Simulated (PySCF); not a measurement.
# C5H8GeO: runs on many settings, part 2 of 2

PySCF 2.14.0. Atoms count from 0. The steps go on from the part before.

### Step 6. Indirect couplings: B3LYP/3-21G

What the job is given:

```
{"job": {"kind": "j", "xc": "B3LYP", "basis": "3-21G", "scf": {"level_shift": 0.1}}, "charge": 0, "multiplicity": 1}
C      3.179000     0.652356    -0.511054
C      1.945280     0.016642    -0.105640
C      0.924410    -0.519468     0.250162
Ge    -0.710041    -1.343496     0.740103
C     -2.204936    -0.615229    -0.395100
C     -2.284754     0.876696    -0.491133
O     -2.965541    -1.364138    -0.949309
H      3.558049     0.181575    -1.417625
H      3.924595     0.552633     0.277236
H      3.009112     1.711121    -0.706180
H     -0.601138    -2.828514     0.571328
H     -0.925310    -1.038906     2.200492
H     -2.416754     1.282852     0.511890
H     -3.102433     1.195881    -1.134340
H     -1.333952     1.247985    -0.874053
```

Level: B3LYP/3-21G indirect spin-spin coupling, non-relativistic, gas phase.

The program printed:

```text
final grid: 123264 points
cycle   1  E = -2335.8754477162  dE = -1.047e+00  |g| = 8.298e-01  |ddm| = 3.889e+00
cycle   2  E = -2335.5748888032  dE =  3.006e-01  |g| = 1.537e+00  |ddm| = 2.180e+00
cycle   3  E = -2336.0148836199  dE = -4.400e-01  |g| = 2.290e-01  |ddm| = 1.280e+00
cycle   4  E = -2336.0269874726  dE = -1.210e-02  |g| = 7.078e-02  |ddm| = 2.497e-01
cycle   5  E = -2336.0280214373  dE = -1.034e-03  |g| = 2.246e-02  |ddm| = 8.383e-02
cycle   6  E = -2336.0281377760  dE = -1.163e-04  |g| = 7.062e-03  |ddm| = 2.473e-02
cycle   7  E = -2336.0281470234  dE = -9.247e-06  |g| = 2.001e-03  |ddm| = 8.081e-03
cycle   8  E = -2336.0281478961  dE = -8.727e-07  |g| = 4.358e-04  |ddm| = 1.947e-03
cycle   9  E = -2336.0281479449  dE = -4.878e-08  |g| = 6.634e-05  |ddm| = 6.838e-04
cycle  10  E = -2336.0281479475  dE = -2.579e-09  |g| = 1.807e-05  |ddm| = 2.475e-04
cycle  11  E = -2336.0281479477  dE = -2.365e-10  |g| = 7.908e-06  |ddm| = 6.456e-05
level shift removed, Fock matrix diagonalised once more
converged SCF energy = -2336.0281479477

Indirect spin-spin couplings (Hz)
  i      j    bonds     total        FC       PSO       DSO        SD
  0 C    1 C    1     47.368    48.362    -1.197     0.203         -
  0 C    2 C    2      1.206     1.511    -0.206    -0.099         -
  0 C    4 C    4     -0.443    -0.424     0.006    -0.025         -
  0 C    7 H    1    107.604   105.722     1.214     0.667         -
  0 C    8 H    1    107.668   105.788     1.213     0.666         -
  0 C    9 H    1    107.394   105.501     1.223     0.670         -
  0 C   10 H    4     -0.887    -0.685     0.035    -0.238         -
  0 C   11 H    4     -0.957    -0.768     0.036    -0.225         -
  1 C    2 C    1    110.509   106.445     3.847     0.217         -
  1 C    4 C    3      2.073     2.046     0.061    -0.034         -
  1 C    6 O    4     -0.371    -0.202    -0.204     0.035         -
  1 C    7 H    2     -9.677    -9.534    -0.025    -0.118         -
  1 C    8 H    2     -9.735    -9.600    -0.015    -0.120         -
  1 C    9 H    2     -9.607    -9.465    -0.021    -0.120         -
  1 C   10 H    3      3.540     3.812     0.142    -0.414         -
  1 C   11 H    3      3.758     3.988     0.154    -0.384         -
  2 C    4 C    2      2.412     2.497    -0.064    -0.020         -
  2 C    5 C    3     -0.585    -0.608    -0.001     0.024         -
  2 C    6 O    3     -1.011    -1.147     0.086     0.050         -
  2 C    7 H    3      5.882     5.847     0.313    -0.277         -
  2 C    8 H    3      5.672     5.641     0.303    -0.271         -
  2 C    9 H    3      5.793     5.755     0.315    -0.277         -
  2 C   10 H    2      3.508     4.052     0.008    -0.552         -
  2 C   11 H    2      1.600     2.040    -0.001    -0.438         -
  2 C   12 H    4     -0.299    -0.338     0.023     0.016         -
  2 C   13 H    4     -0.366    -0.270     0.098    -0.195         -
  2 C   14 H    4      0.727     0.368    -0.086     0.444         -
  4 C    5 C    1     23.941    25.052    -1.425     0.314         -
  4 C    6 O    1     30.126    12.104    18.178    -0.156         -
  4 C    8 H    5      1.280     1.406     0.034    -0.160         -
  4 C    9 H    5      1.046     1.085    -0.001    -0.037         -
  4 C   10 H    2      3.935     4.483    -0.063    -0.484         -
  4 C   11 H    2      4.939     5.430    -0.036    -0.456         -
  4 C   12 H    2     -4.031    -4.090    -0.197     0.257         -
  4 C   13 H    2     -4.418    -4.215    -0.284     0.081         -
  4 C   14 H    2     -4.425    -4.500    -0.202     0.277         -
  5 C    6 O    2      0.171    -1.790     1.937     0.023         -
  5 C   10 H    3      2.769     3.380     0.105    -0.716         -
  5 C   11 H    3     -0.467    -0.333     0.027    -0.162         -
  5 C   12 H    1    100.456    98.292     1.262     0.902         -
  5 C   13 H    1    103.934   101.978     1.125     0.831         -
  5 C   14 H    1    101.947    99.847     1.187     0.913         -
  6 O   10 H    3      0.063     0.042     0.019     0.003         -
  6 O   11 H    3     -0.991    -1.418     0.123     0.303         -
  6 O   12 H    3     -2.092    -2.852     0.553     0.206         -
  6 O   13 H    3     -0.872    -1.611     0.750    -0.010         -
  6 O   14 H    3     -2.066    -2.843     0.571     0.205         -
  7 H    8 H    2    -15.529   -14.168     1.287    -2.648         -
  7 H    9 H    2    -15.486   -14.133     1.288    -2.641         -
  7 H   10 H    5      1.305     1.753     0.077    -0.524         -
  7 H   11 H    5      1.523     2.425     0.229    -1.131         -
  7 H   12 H    7     -0.339     0.003     0.179    -0.522         -
  7 H   13 H    7     -0.270     0.020     0.159    -0.449         -
  8 H    9 H    2    -15.530   -14.172     1.287    -2.645         -
  8 H   10 H    5     -0.346     0.265     0.128    -0.739         -
  8 H   11 H    5      1.417     1.815     0.074    -0.472         -
  8 H   12 H    7     -0.302    -0.018     0.137    -0.420         -
  8 H   13 H    7     -0.404     0.009     0.238    -0.651         -
  8 H   14 H    7     -0.152     0.005     0.099    -0.255         -
  9 H   10 H    5      1.163     2.106     0.227    -1.170         -
  9 H   11 H    5     -0.213     0.367     0.134    -0.714         -
  9 H   13 H    7     -0.172    -0.025     0.079    -0.226         -
  9 H   14 H    7      0.520     0.026    -0.306     0.800         -
 10 H   11 H    2      2.080     6.135     0.252    -4.307         -
 10 H   12 H    4     -2.029     0.507     0.352    -2.887         -
 10 H   13 H    4      1.213     2.823     0.457    -2.067         -
 10 H   14 H    4     -2.138     0.195     0.302    -2.634         -
 11 H   12 H    4      1.165     0.403    -0.274     1.036         -
 11 H   13 H    4     -1.323    -0.344     0.416    -1.395         -
 11 H   14 H    4     -1.345    -0.352     0.169    -1.163         -
 12 H   13 H    2    -12.443   -11.355     1.145    -2.233         -
 12 H   14 H    2    -16.724   -16.080     1.115    -1.759         -
 13 H   14 H    2    -12.237   -11.154     1.122    -2.205         -
```

Run time: 10 s. Hardware: 1 thread of Arm Neoverse V2, shared host; peak memory 0.66 GiB.

The basis is not made for couplings: without tight functions at the nuclei these values are rough.

Key values: J(C1,C2) 110.5 Hz, J(C0,H7) 107.6 Hz, J(C5,H12) 102.1 Hz (means over like pairs).

### Step 7. Comparing the runs: NMR shifts

Shifts (ppm) of some atoms, chosen among heavy atoms and hydrogens apart, means over like atoms, with basis size and wall time:

```tsv
run	C4	C1	C2	C5	H12	H7	O6	functions	time
B97-D/def2-SVP	216.2	98.7	70.2	35.0	2.41	1.93	706.1	156	28 s
BLYP/pcseg-1	230.5	104.7	72.1	38.8	2.63	2.17	740.2	151	28 s
```

### Step 8. Side by side: spin-spin couplings

Couplings (Hz), each a mean over the pairs like the one named, with basis size and wall time:

```tsv
run	C0–H7	C5–H12	C1–C2	C0–C1	C4–C5	C4–O6	H7–H8	functions	time
OLYP/cc-pVDZ in benzene	139.9	130.2	118.8	65.2	41.7	19.3	-12.4	151	13 s
B3LYP/3-21G	107.6	102.1	110.5	47.4	23.9	30.1	-15.5	92	10 s
```

### Step 9. Summary of results

This closing draws on all 2 parts.

| quantity | value |
| --- | --- |
| ¹³C shifts against TMS (B97-D/def2-SVP) | 216.2, 98.7, 70.2, 35.0, 5.6 ppm |
| ¹H shifts against TMS (B97-D/def2-SVP, means over atoms taken as alike) | 4.29, 2.41, 1.93 ppm |
| ¹⁷O shifts against H2O (B97-D/def2-SVP) | 706.1 ppm |
| shieldings of Ge (B97-D/def2-SVP) | Ge3 1684.2 ppm |
| surface potential, least and greatest | -1.46 V and 0.98 V |
| largest coupling of the table (OLYP/cc-pVDZ) | ¹J(C,H) C0–H7, 139.9 Hz |
| range of the shift of O6 | 706.1 to 740.2 ppm |
| range of J(C0,H7), mean over like pairs | 107.6 to 139.9 Hz |
| property runs in this session | 5, of which 1 failed and 0 gave unsound results |

In words: Single values in the summary come from the first run of each kind that ended normally (B97-D/def2-SVP; OLYP/cc-pVDZ), which need not be the best level. At B97-D/def2-SVP: The largest span, 1360 ppm, is at O6, where the paramagnetic term is -756 ppm. By nearest atom (B97-D/def2-SVP), the HOMO sits on O6 50 %; C4 11 % and the LUMO on C4 46 %; O6 32 %. Of the pairs tabulated at OLYP/cc-pVDZ, C0–H7 (mean over like pairs) couples most strongly (139.9 Hz; Fermi contact 138.4 Hz). Couplings across rotatable bonds belong to this one conformer; where others are populated, the observed values are averages. Among the atoms with a shift in every run: In ppm, O6 moves most: its shift spreads over 34.1 ppm, from 706.1 (B97-D/def2-SVP) to 740.2 (BLYP/pcseg-1). The coupling C0–H7, as a mean over pairs of its kind, runs from 107.6 Hz (B3LYP/3-21G) to 139.9 Hz (OLYP/cc-pVDZ in benzene). Spin-orbit coupling is left out, which matters for shieldings and couplings at and beside the heavy atoms. Couplings from bases without tight functions are rough.
